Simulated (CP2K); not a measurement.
**doublet C4H11As+: levels of theory compared**

Aim: a comparison of 3 runs (PM3, PM6, GFN1-xTB) of doublet C4H11As+. 

The results are computed with CP2K 2026.2.

2 further runs of the same task are left out: 1 that didn't finish, 1 set aside as unsound or not needed.

### Step 1. The system as given

C4H11As+: 16 atoms, total charge +1, spin state doublet. SMILES of the parent species: `CC(C)(C)[AsH2]`. Geometry: relaxed at PBE0-D4/def2-TZVP. This is one conformer, not always the lowest. That shape belongs to the parent species and isn't relaxed for this state.

Bond lengths: C1–C2 1.520 Å, C2–C3 1.523 Å, C2–C4 1.523 Å, C2–As5 2.001 Å, C1–H6 1.092 Å, C1–H7 1.097 Å, C1–H8 1.092 Å, C3–H9 1.093 Å, C3–H10 1.093 Å, C3–H11 1.096 Å, C4–H12 1.093 Å, C4–H13 1.093 Å, C4–H14 1.096 Å, As5–H15 1.525 Å, As5–H16 1.525 Å. Some angles: C1–C2–C3 110.3°, C1–C2–C4 110.3°, C1–C2–As5 112.0°, C3–C2–C4 110.1°, C3–C2–As5 107.0°, C4–C2–As5 107.0°, C2–C1–H6 111.6°, C2–C1–H7 110.0°, C2–C1–H8 111.6°, C2–C3–H9 111.8°.

### Step 2. A single-point energy at PM3 (run 1)

mol.inp reads:

```
&FORCE_EVAL
 METHOD Quickstep
 &DFT
  CHARGE 1
  MULTIPLICITY 2
  LSD T
  &QS
   METHOD PM3
   EPS_DEFAULT 1.0E-10
   &SE
    &COULOMB
     CUTOFF [angstrom] 50
     RC_RANGE [angstrom] 0
    &END COULOMB
    &EXCHANGE
     CUTOFF [angstrom] 50
     RC_RANGE [angstrom] 0
    &END EXCHANGE
   &END SE
  &END QS
  &POISSON
   PERIODIC NONE
   POISSON_SOLVER ANALYTIC
  &END POISSON
  &SCF
   SCF_GUESS ATOMIC
   EPS_SCF 1.0E-06
   MAX_SCF 100
   ADDED_MOS 4
   &DIAGONALIZATION
    ALGORITHM STANDARD
   &END DIAGONALIZATION
   &MIXING
    METHOD DIRECT_P_MIXING
    ALPHA 0.4
   &END MIXING
  &END SCF
  &PRINT
   &MOMENTS
    PERIODIC F
    REFERENCE COM
    MAX_MOMENT 1
   &END MOMENTS
   &MO ON
    ENERGIES T
    OCCUPATION_NUMBERS T
    NDIGITS 6
    &EACH
     QS_SCF 0
    &END EACH
    ADD_LAST NUMERIC
   &END MO
   &HIRSHFELD OFF
   &END HIRSHFELD
  &END PRINT
 &END DFT
 &SUBSYS
  &CELL
   ABC 16.3 15.9 15.9
   PERIODIC NONE
  &END CELL
  &COORD
   C     -0.717890     0.539940    -1.081360
   C      0.054860    -0.041520     0.091200
   C      1.484990     0.483340     0.094820
   C      0.055130    -1.563360     0.022190
   As    -0.758180     0.464170     1.848200
   H     -0.738750     1.631540    -1.046800
   H     -0.245750     0.243470    -2.026510
   H     -1.750400     0.183790    -1.098030
   H      2.061280     0.083870     0.933440
   H      1.513620     1.574770     0.153010
   H      1.993890     0.187820    -0.829660
   H     -0.960890    -1.967220     0.027040
   H      0.600330    -2.007020     0.859390
   H      0.538760    -1.895410    -0.903450
   H     -0.937310     1.940600     1.510000
   H     -2.193680     0.141230     1.446500
  &END COORD
  &TOPOLOGY
   &CENTER_COORDINATES
   &END CENTER_COORDINATES
  &END TOPOLOGY
 &END SUBSYS
&END FORCE_EVAL
&GLOBAL
 PROJECT_NAME mol
 RUN_TYPE ENERGY
 PRINT_LEVEL MEDIUM
&END GLOBAL
```

Launch:

```sh
$ OMP_NUM_THREADS=1 cp2k.psmp mol.inp > mol.out
```

What it wrote:

```text
CP2K| version string:                                       CP2K version 2026.2
[...]
 GLOBAL| Method name                                                        CP2K
[...]
 GLOBAL| Run type                                                         ENERGY
[...]
                             - Atoms:                                         16
[...]
                             - Spherical basis functions:                     31
[...]
 Number of electrons:                                                         16
[...]
     1 P_Mix/Diag. 0.40E+00    0.0     0.52270201       -18.9120650906 -1.89E+01
[...]
    26 DIIS/Diag.  0.83E-07    0.0     0.00000023       -27.9215154998 -7.11E-15
  *** SCF run converged in    26 steps ***
  Core-core repulsion energy [eV]:                           2547.72583337740252
  Core Hamiltonian energy [eV]:                             -1088.03731042793356
  Two-electron integral energy [eV]:                        -4438.94319814476421
  Electronic energy [eV]:                                   -3307.50890950031589
  Total energy [eV]:                                         -759.78307612291337
  Atomic reference energy [eV]:                               768.98892241425517
  Heat of formation [kcal/mol]:                               212.29187555444247
[...]
 SE_DIPOLE| Moment [Debye]          0.77762040      -0.51001578      -0.93441344
 SE_DIPOLE| Derivative [a.u.]       0.00000000       0.00000000       0.00000000
 ENERGY| Total FORCE_EVAL ( QS ) energy [hartree]            -27.921515499839295
[...]
```

It took 1.3 s on 1 thread of Intel Xeon at 2.70GHz, shared host; peak memory 0.19 GiB.

### Step 3. The energy at PM6 (run 2)

molecule.xyz reads:

```xyz
16

C     -0.717890     0.539940    -1.081360
C      0.054860    -0.041520     0.091200
C      1.484990     0.483340     0.094820
C      0.055130    -1.563360     0.022190
As    -0.758180     0.464170     1.848200
H     -0.738750     1.631540    -1.046800
H     -0.245750     0.243470    -2.026510
H     -1.750400     0.183790    -1.098030
H      2.061280     0.083870     0.933440
H      1.513620     1.574770     0.153010
H      1.993890     0.187820    -0.829660
H     -0.960890    -1.967220     0.027040
H      0.600330    -2.007020     0.859390
H      0.538760    -1.895410    -0.903450
H     -0.937310     1.940600     1.510000
H     -2.193680     0.141230     1.446500
```

job.inp reads:

```
&GLOBAL
  PROJECT_NAME job
  RUN_TYPE ENERGY
  PRINT_LEVEL MEDIUM
&END GLOBAL
&FORCE_EVAL
  METHOD Quickstep
  &DFT
    CHARGE 1
    MULTIPLICITY 2
    UKS T
    &QS
      METHOD PM6
      EPS_DEFAULT 1.0E-10
      &SE
        &COULOMB
          CUTOFF [angstrom] 50
          RC_RANGE [angstrom] 0
        &END COULOMB
        &EXCHANGE
          CUTOFF [angstrom] 50
          RC_RANGE [angstrom] 0
        &END EXCHANGE
      &END SE
    &END QS
    &POISSON
      PERIODIC NONE
      POISSON_SOLVER ANALYTIC
    &END POISSON
    &SCF
      SCF_GUESS ATOMIC
      EPS_SCF 1.0E-06
      MAX_SCF 100
      ADDED_MOS 2
      &DIAGONALIZATION
        ALGORITHM STANDARD
      &END DIAGONALIZATION
      &MIXING
        METHOD DIRECT_P_MIXING
        ALPHA 0.4
      &END MIXING
    &END SCF
    &PRINT
      &MOMENTS
        PERIODIC F
        REFERENCE COM
        MAX_MOMENT 1
      &END MOMENTS
      &MO ON
        ENERGIES T
        OCCUPATION_NUMBERS T
        NDIGITS 6
        &EACH
          QS_SCF 0
        &END EACH
        ADD_LAST NUMERIC
      &END MO
      &HIRSHFELD OFF
      &END HIRSHFELD
    &END PRINT
  &END DFT
  &SUBSYS
    &CELL
      ABC 20.3 19.9 19.9
      PERIODIC NONE
    &END CELL
    &TOPOLOGY
      COORD_FILE_NAME molecule.xyz
      COORD_FILE_FORMAT XYZ
      &CENTER_COORDINATES
      &END CENTER_COORDINATES
    &END TOPOLOGY
  &END SUBSYS
&END FORCE_EVAL
```

Launch:

```sh
$ OMP_NUM_THREADS=1 cp2k.psmp job.inp > job.out
```

What it wrote:

```text
CP2K| version string:                                       CP2K version 2026.2
[...]
 GLOBAL| Method name                                                        CP2K
[...]
 GLOBAL| Run type                                                         ENERGY
[...]
                             - Atoms:                                         16
[...]
                             - Spherical basis functions:                     36
[...]
 Number of electrons:                                                         16
[...]
     1 P_Mix/Diag. 0.40E+00    0.0     0.47637399       -18.9499601489 -1.89E+01
[...]
    21 DIIS/Diag.  0.34E-06    0.0     0.00000096       -27.8020557595 -1.99E-11
  *** SCF run converged in    21 steps ***
  Core-core repulsion energy [eV]:                           2596.38907187331324
  Core Hamiltonian energy [eV]:                             -1182.35776886302028
  Two-electron integral energy [eV]:                        -4341.12742856634577
  Electronic energy [eV]:                                   -3352.92148314619317
  Total energy [eV]:                                         -756.53241127288004
  Atomic reference energy [eV]:                               765.08156941425500
  Heat of formation [kcal/mol]:                               197.14828586166666
[...]
 SE_DIPOLE| Moment [Debye]          0.75086943      -0.53571700       0.32304281
 SE_DIPOLE| Derivative [a.u.]       0.00000000       0.00000000       0.00000000
 ENERGY| Total FORCE_EVAL ( QS ) energy [hartree]            -27.802055759490585
[...]
```

It took 1.8 s on 1 thread of Intel Xeon at 2.70GHz, shared host; peak memory 0.19 GiB.

### Step 4. A single-point energy at GFN1-xTB (run 3)

molecule.xyz is that of step 3.

qs.inp reads:

```
&GLOBAL
    PROJECT_NAME qs
    RUN_TYPE ENERGY
    PRINT_LEVEL MEDIUM
&END
&FORCE_EVAL
    METHOD Quickstep
    &DFT
        CHARGE 1
        MULTIPLICITY 2
        LSD T
        &QS
            METHOD XTB
            EPS_DEFAULT 1.0E-10
            &XTB
                GFN_TYPE 1
                CHECK_ATOMIC_CHARGES F
            &END
        &END
        &POISSON
            PERIODIC NONE
            POISSON_SOLVER ANALYTIC
        &END
        &SCF
            SCF_GUESS ATOMIC
            EPS_SCF 1.0E-06
            MAX_SCF 50
            &OT ON
                MINIMIZER CG
                PRECONDITIONER FULL_ALL
            &END
            &OUTER_SCF
                EPS_SCF 1.0E-06
                MAX_SCF 10
            &END
        &END
        &PRINT
            &MOMENTS
                PERIODIC F
                REFERENCE COM
                MAX_MOMENT 1
            &END
            &MO_CUBES
                NLUMO 1
                NHOMO -1
                WRITE_CUBE F
            &END
            &HIRSHFELD OFF
            &END
        &END
    &END
    &SUBSYS
        &CELL
            ABC [angstrom] 14.3 13.9 13.9
            PERIODIC NONE
        &END
        &TOPOLOGY
            COORD_FILE_NAME molecule.xyz
            COORD_FILE_FORMAT XYZ
            &CENTER_COORDINATES
            &END
        &END
    &END
&END
```

Launch:

```sh
$ OMP_NUM_THREADS=1 cp2k.psmp -i qs.inp > qs.out 2>&1
```

What it wrote:

```text
CP2K| version string:                                       CP2K version 2026.2
[...]
 GLOBAL| Method name                                                        CP2K
[...]
 GLOBAL| Run type                                                         ENERGY
[...]
                             - Atoms:                                         16
[...]
                             - Spherical basis functions:                     47
[...]
 Number of electrons:                                                         16
[...]
     1 OT CG       0.15E+00    0.0     0.09673476       -15.9092620586 -1.59E+01
[...]
    31 OT CG       0.12E+00    0.0     0.00000049       -16.2321144638 -1.10E-10
  *** SCF run converged in    31 steps ***
[...]
 TB_DIPOLE| Moment [Debye]          0.44860408      -0.20991810      -2.92787641
 TB_DIPOLE| Derivative [a.u.]       0.00000000       0.00000000       0.00000000
[...]
 ENERGY| Total FORCE_EVAL ( QS ) energy [hartree]            -16.232114463847939
[...]
```

Run time: 2.1 s. Hardware: 1 thread of Intel Xeon at 2.70GHz, shared host; peak memory 0.2 GiB.

### Step 5. Overview of the runs

```csv
run,level,cell,vacuum round the molecule,energy (Eh),HOMO energy (eV),LUMO energy (eV),heat of formation (kcal/mol),wall time
1,PM3,"(16.3, 15.9, 15.9)",6,-27.921515,-15.75,-9.03,212.3,1.3 s
2,PM6,"(20.3, 19.9, 19.9)",8,-27.802056,-15.01,-8.16,197.1,1.8 s
3,GFN1-xTB,"(14.3, 13.9, 13.9)",5,-16.232114,-17.50,–,–,2.1 s
```

### Step 6. Outcome

| quantity | value |
| --- | --- |
| run 3: total energy | -16.23211 Eh |
| run 3: HOMO energy (highest over α and β) | -17.50 eV |
| run 3: dispersion energy | -17.38 kJ/mol |

**Reading.** Force-field and semi-empirical energies have zeros of their own, so their totals don't compare. All runs together took 5.2 s, the longest 2.1 s.
